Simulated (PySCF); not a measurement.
# C₅H₅F₃N−: runs on many settings, part 2 of 2

PySCF 2.14.0. Atoms count from 0. The steps go on from the part before.

## (4) Shielding tensors: OPBE/pcSseg-1

Job settings and geometry (Å):

```
{"job": {"kind": "nmr", "xc": "OPBE", "basis": "pcSseg-1", "pop": false, "grid": 1}, "charge": -1, "multiplicity": 1}
C     -1.570930    -0.645367    -0.363901
C     -0.717857     0.267375     0.477069
C     -1.072096     1.564910     0.667948
N     -1.420515     2.650158     0.940107
C      0.698028    -0.143859     0.719414
C      1.624113    -0.086020    -0.500275
F      1.693952     1.110686    -1.100324
F      2.928552    -0.388596    -0.178791
F      1.318346    -0.972094    -1.471507
H     -1.512294    -1.678562     0.004285
H     -2.613635    -0.328206    -0.313888
H     -1.289325    -0.672561    -1.430888
H      1.163116     0.509562     1.464032
H      0.769866    -1.187899     1.064552
```

Method: GIAO OPBE/pcSseg-1 NMR shielding, non-relativistic, gas phase.

What it wrote:

```text
final grid: 59280 points
cycle   1  E = -547.2849411048  dE =  1.131e+00  |g| = 1.040e+00  |ddm| = 3.506e+00
cycle   2  E = -546.6929359961  dE =  5.920e-01  |g| = 1.966e+00  |ddm| = 4.461e+00
cycle   3  E = -547.4754142773  dE = -7.825e-01  |g| = 3.836e-01  |ddm| = 3.760e+00
cycle   4  E = -547.5010753262  dE = -2.566e-02  |g| = 2.152e-01  |ddm| = 5.353e-01
cycle   5  E = -547.5101585140  dE = -9.083e-03  |g| = 8.401e-02  |ddm| = 2.867e-01
cycle   6  E = -547.5116642077  dE = -1.506e-03  |g| = 1.896e-02  |ddm| = 8.707e-02
cycle   7  E = -547.5117249094  dE = -6.070e-05  |g| = 5.319e-03  |ddm| = 1.469e-02
cycle   8  E = -547.5117300324  dE = -5.123e-06  |g| = 1.535e-03  |ddm| = 6.029e-03
cycle   9  E = -547.5117304815  dE = -4.491e-07  |g| = 3.517e-04  |ddm| = 1.614e-03
cycle  10  E = -547.5117305054  dE = -2.391e-08  |g| = 1.002e-04  |ddm| = 4.283e-04
cycle  11  E = -547.5117305072  dE = -1.830e-09  |g| = 3.891e-05  |ddm| = 1.621e-04
cycle  12  E = -547.5117305076  dE = -3.079e-10  |g| = 7.895e-06  |ddm| = 3.921e-05
converged SCF energy = -547.5117305076

GIAO shielding tensors (ppm)
atom      isotropic    diamagn.    paramagn.     s11        s22        s33       span
  0 C      163.097     243.680     -80.583    148.056    155.827    185.407     37.351
  1 C      183.187     258.429     -75.242    163.571    185.369    200.621     37.050
  2 C       49.282     254.633    -205.350    -58.918    -44.885    251.650    310.568
  3 N       -0.580     346.251    -346.831   -165.407     18.109    145.560    310.967
  4 C      139.312     246.079    -106.767    111.572    144.616    161.748     50.176
  5 C       50.422     244.895    -194.473     42.387     48.331     60.548     18.162
  6 F      254.209     474.399    -220.190    168.167    260.150    334.309    166.142
  7 F      238.216     472.663    -234.447    143.502    221.163    349.983    206.481
  8 F      247.722     475.589    -227.867    165.164    247.398    330.604    165.441
  9 H       30.399      29.571       0.828     26.204     28.423     36.571     10.367
 10 H       29.954      29.083       0.871     26.000     28.013     35.848      9.848
 11 H       29.151      29.486      -0.335     23.631     28.249     35.573     11.942
 12 H       28.658      29.731      -1.073     23.782     29.563     32.629      8.846
 13 H       28.995      29.710      -0.715     23.231     30.337     33.418     10.188
```

Run time: 22 s. Hardware: 1 thread of Arm Neoverse V1, shared host; peak memory 0.8 GiB.

In short: δ C2 138.2, C5 137.1, C4 48.2, C0 24.4, H12 2.85, H9 1.84 ppm (means over like atoms).

## (5) Ultraviolet spectrum: wB97X/def2-SVPD

Same as in step 4 but for these lines:

```diff
@@ -1,2 +1,2 @@
-{"job": {"kind": "nmr", "xc": "OPBE", "basis": "pcSseg-1", "pop": false, "grid": 1}, "charge": -1, "multiplicity": 1}
+{"job": {"kind": "uv", "xc": "wB97X", "basis": "def2-SVPD", "nstates": 12, "ntriplets": 2, "tda": false, "scf": {"damp": 2.0, "max_cycle": 96}}, "charge": 1, "multiplicity": 1}
 C     -1.570930    -0.645367    -0.363901
```

Method: TDDFT wB97X/def2-SVPD, vertical, gas phase, core orbitals frozen in the response.

What it wrote:

```text
damping 2.00 in the first 6 cycles
final grid: 128704 points
cycle   1  E = -546.5801855153  dE =  1.966e+00  |g| = 1.198e+00  |ddm| = 4.938e+00
cycle   2  E = -543.2812155958  dE =  3.299e+00  |g| = 3.653e+00  |ddm| = 4.821e+00
cycle   3  E = -500.8520912889  dE =  4.243e+01  |g| = 9.070e+00  |ddm| = 2.433e+02
cycle   4  E = -367.7215283209  dE =  1.331e+02  |g| = 1.593e+01  |ddm| = 1.269e+03
cycle   5  E = -87.7356823456  dE =  2.800e+02  |g| = 1.278e+01  |ddm| = 2.233e+03
cycle   6  E = -349.1197053226  dE = -2.614e+02  |g| = 1.670e+01  |ddm| = 2.800e+03
cycle   7  E = -289.1351245427  dE =  5.998e+01  |g| = 1.846e+01  |ddm| = 4.702e+02
cycle   8  E = -462.4873801654  dE = -1.734e+02  |g| = 1.044e+01  |ddm| = 4.096e+02
cycle   9  E = -326.2140421481  dE =  1.363e+02  |g| = 1.919e+01  |ddm| = 2.066e+02
cycle  10  E = -492.2157843954  dE = -1.660e+02  |g| = 9.411e+00  |ddm| = 1.841e+02
cycle  11  E = -540.9296103237  dE = -4.871e+01  |g| = 4.950e+00  |ddm| = 5.445e+01
cycle  12  E = -545.6517940295  dE = -4.722e+00  |g| = 2.037e+00  |ddm| = 6.793e+00
cycle  13  E = -546.1236044431  dE = -4.718e-01  |g| = 1.843e+00  |ddm| = 4.805e+00
cycle  14  E = -546.8726017137  dE = -7.490e-01  |g| = 4.262e-01  |ddm| = 1.922e+00
cycle  15  E = -546.9047202919  dE = -3.212e-02  |g| = 2.098e-01  |ddm| = 8.450e-01
cycle  16  E = -546.9146916456  dE = -9.971e-03  |g| = 3.516e-02  |ddm| = 3.207e-01
cycle  17  E = -546.9151150563  dE = -4.234e-04  |g| = 1.880e-02  |ddm| = 6.643e-02
cycle  18  E = -546.9152395839  dE = -1.245e-04  |g| = 5.844e-03  |ddm| = 3.307e-02
cycle  19  E = -546.9152688308  dE = -2.925e-05  |g| = 1.935e-03  |ddm| = 1.763e-02
cycle  20  E = -546.9152749852  dE = -6.154e-06  |g| = 9.038e-04  |ddm| = 7.936e-03
cycle  21  E = -546.9152763854  dE = -1.400e-06  |g| = 5.189e-04  |ddm| = 3.183e-03
cycle  22  E = -546.9152769134  dE = -5.280e-07  |g| = 2.418e-04  |ddm| = 2.210e-03
cycle  23  E = -546.9152769983  dE = -8.493e-08  |g| = 1.288e-04  |ddm| = 8.058e-04
cycle  24  E = -546.9152770216  dE = -2.323e-08  |g| = 4.239e-05  |ddm| = 5.231e-04
cycle  25  E = -546.9152770236  dE = -2.080e-09  |g| = 2.966e-05  |ddm| = 1.597e-04
cycle  26  E = -546.9152770240  dE = -3.923e-10  |g| = 1.596e-05  |ddm| = 6.210e-05
converged SCF energy = -546.9152770240

Static polarisability (au): isotropic 67.144, principal 49.567 64.930 86.934

Singlet excitations
state   eV       nm        f      main configurations
  1   3.1588    392.5   0.00011   H->L 0.63, H-2->L 0.23
  2   4.6315    267.7   0.00224   H-6->L 0.79, H-3->L 0.11
  3   4.7524    260.9   0.01729   H-7->L 0.51, H-5->L 0.31, H-4->L 0.08
  4   5.0245    246.8   0.20397   H-2->L 0.62, H->L 0.20
  5   5.3676    231.0   0.08205   H-5->L 0.42, H-7->L 0.19, H-1->L 0.16
  6   5.4646    226.9   0.00855   H-4->L 0.25, H-8->L 0.22, H-1->L 0.17
  7   5.5717    222.5   0.01784   H-1->L 0.55, H-4->L 0.25
  8   5.9744    207.5   0.02056   H-3->L 0.65, H-4->L 0.14
  9   6.3187    196.2   0.00829   H-10->L 0.30, H-8->L 0.18, H-4->L 0.15
 10   6.6652    186.0   0.01178   H-11->L 0.43, H-9->L 0.15, H-12->L 0.13
 11   7.2402    171.2   0.00341   H-9->L 0.68, H-11->L 0.13
 12   7.3259    169.2   0.01633   H-10->L 0.38, H-8->L 0.31, H-11->L 0.17

Triplet excitations (Tamm-Dancoff, eV): 2.7941 3.0726
```

It took 82 s on 1 thread of Arm Neoverse V1, shared host; peak memory 1 GiB.

It converged, yet the result is unsound: the charge was changed to 1, at the geometry of the original. Its HOMO lies at -18.81 eV, against -3.31 eV in step 2 (PBE0/ANO-RCC-VDZP), a different level, so the two don't compare directly.

## (6) Nuclear shieldings: PBE0/pcSseg-1

Same as in step 5 but for these lines:

```diff
@@ -1,2 +1,2 @@
-{"job": {"kind": "uv", "xc": "wB97X", "basis": "def2-SVPD", "nstates": 12, "ntriplets": 2, "tda": false, "scf": {"damp": 2.0, "max_cycle": 96}}, "charge": 1, "multiplicity": 1}
+{"job": {"kind": "nmr", "xc": "PBE0", "basis": "pcSseg-1", "pop": true, "scf": {"damp": 0.3, "conv": 1e-08}}, "charge": -1, "multiplicity": 1}
 C     -1.570930    -0.645367    -0.363901
```

Level: GIAO PBE0/pcSseg-1 NMR shielding, non-relativistic, gas phase.

What it wrote:

```text
damping 0.30 in the first 6 cycles
final grid: 128704 points
cycle   1  E = -547.0088717439  dE =  1.269e+00  |g| = 9.988e-01  |ddm| = 3.459e+00
cycle   2  E = -547.1075720178  dE = -9.870e-02  |g| = 7.585e-01  |ddm| = 1.561e+00
cycle   3  E = -547.1181133620  dE = -1.054e-02  |g| = 6.897e-01  |ddm| = 1.097e+00
cycle   4  E = -547.0752864671  dE =  4.283e-02  |g| = 7.942e-01  |ddm| = 1.266e+00
cycle   5  E = -546.9998114502  dE =  7.548e-02  |g| = 9.890e-01  |ddm| = 1.536e+00
cycle   6  E = -546.0833203895  dE =  9.165e-01  |g| = 2.115e+00  |ddm| = 4.202e+00
cycle   7  E = -543.7103419877  dE =  2.373e+00  |g| = 3.934e+00  |ddm| = 7.179e+00
cycle   8  E = -547.0887050810  dE = -3.378e+00  |g| = 7.306e-01  |ddm| = 6.381e+00
cycle   9  E = -547.1765719679  dE = -8.787e-02  |g| = 3.672e-01  |ddm| = 7.334e-01
cycle  10  E = -547.2100032065  dE = -3.343e-02  |g| = 5.324e-02  |ddm| = 3.570e-01
cycle  11  E = -547.2105338831  dE = -5.307e-04  |g| = 1.977e-02  |ddm| = 3.935e-02
cycle  12  E = -547.2106001280  dE = -6.624e-05  |g| = 4.567e-03  |ddm| = 1.521e-02
cycle  13  E = -547.2106038808  dE = -3.753e-06  |g| = 1.232e-03  |ddm| = 3.888e-03
cycle  14  E = -547.2106041861  dE = -3.053e-07  |g| = 3.382e-04  |ddm| = 1.280e-03
cycle  15  E = -547.2106042109  dE = -2.482e-08  |g| = 8.506e-05  |ddm| = 3.909e-04
cycle  16  E = -547.2106042123  dE = -1.417e-09  |g| = 3.135e-05  |ddm| = 1.018e-04
converged SCF energy = -547.2106042123

GIAO shielding tensors (ppm)
atom      isotropic    diamagn.    paramagn.     s11        s22        s33       span
  0 C      162.732     243.226     -80.494    148.958    154.605    184.634     35.676
  1 C      185.744     258.118     -72.373    164.563    190.417    202.253     37.689
  2 C       42.873     254.918    -212.045    -72.529    -62.143    263.292    335.821
  3 N      -17.336     346.737    -364.073   -190.372     12.525    125.839    316.211
  4 C      137.159     245.842    -108.683    110.003    142.596    158.878     48.875
  5 C       46.730     243.645    -196.916     36.097     42.546     61.547     25.450
  6 F      261.599     474.982    -213.383    170.388    268.936    345.472    175.084
  7 F      245.710     473.198    -227.488    146.336    231.195    359.600    213.263
  8 F      254.939     476.125    -221.186    167.626    256.353    340.837    173.210
  9 H       30.455      29.602       0.853     26.308     28.349     36.708     10.400
 10 H       30.002      29.052       0.950     25.882     28.057     36.067     10.185
 11 H       29.265      29.625      -0.360     23.606     28.535     35.656     12.050
 12 H       28.757      29.629      -0.872     23.793     29.580     32.898      9.105
 13 H       29.088      29.729      -0.641     23.330     30.323     33.612     10.282
```

It took 26 s on 1 thread of Arm Neoverse V1, shared host; peak memory 0.95 GiB.

This run: δ C2 144.1, C5 140.2, C4 49.8, C0 24.2, H12 2.79, H9 1.81 ppm (means over like atoms).

## (7) Side by side: NMR shifts

Isotropic shieldings (ppm) of some atoms, chosen among heavy atoms and hydrogens apart, means over like atoms, with basis size and wall time:

| run | C4 | C0 | C1 | H12 | H9 | N3 | F6 | functions | time |
| --- | --- | --- | --- | --- | --- | --- | --- | --- | --- |
| PBE0/ANO-RCC-VDZP in tetrahydrofuran | 145.8 | 170.2 | 191.0 | 28.85 | 30.00 | 21.2 | 261.9 | 151 | 27 s |
| OPBE/pcSseg-1 | 139.3 | 163.1 | 183.2 | 28.83 | 29.83 | -0.6 | 246.7 | 178 | 22 s |
| PBE0/pcSseg-1 | 137.2 | 162.7 | 185.7 | 28.92 | 29.91 | -17.3 | 254.1 | 178 | 26 s |

## (8) Outcome

This closing draws on all 2 parts.

| quantity | value |
| --- | --- |
| shieldings of C, H, N (PBE0/ANO-RCC-VDZP, tetrahydrofuran, a mean where the table joins atoms) | C5 46.0, C2 48.7, C4 145.8, C0 170.2, C1 191.0, H12 28.9, H9 30.0, N3 21.2 ppm and more |
| largest coupling of the table (BLYP/aug-cc-pVDZ) | ¹J(C,F) C5–F6, -300.1 Hz |
| range of the shielding of N3 | -17.3 to 21.2 ppm |
| property runs in this session | 5, of which 0 failed and 1 gave unsound results |

**Reading.** Single values in the summary come from the first run of each kind that ended normally (PBE0/ANO-RCC-VDZP; BLYP/aug-cc-pVDZ), which need not be the best level. At PBE0/ANO-RCC-VDZP: The largest span, 307 ppm, is at C2, where the paramagnetic term is -208 ppm. In the run at BLYP/aug-cc-pVDZ, the largest coupling of the table is C5–F6 (mean over like pairs), -300.1 Hz, of which the Fermi-contact term gives -278.8 Hz. Couplings across rotatable bonds belong to this one conformer; where others are populated, the observed values are averages. Density functionals describe couplings to fluorine poorly, F–F couplings above all, so those rows are rough. In ppm, N3 moves most: its shielding spreads over 38.6 ppm, from -17.3 (PBE0/pcSseg-1) to 21.2 (PBE0/ANO-RCC-VDZP in tetrahydrofuran). Couplings from bases without tight functions are rough. At BLYP/aug-cc-pVDZ the HOMO lies above zero (+1.16 eV), as often for anions in the gas phase: self-interaction error lifts it, or the electron is held by the finite basis alone; counter-ions and solvent are missing.
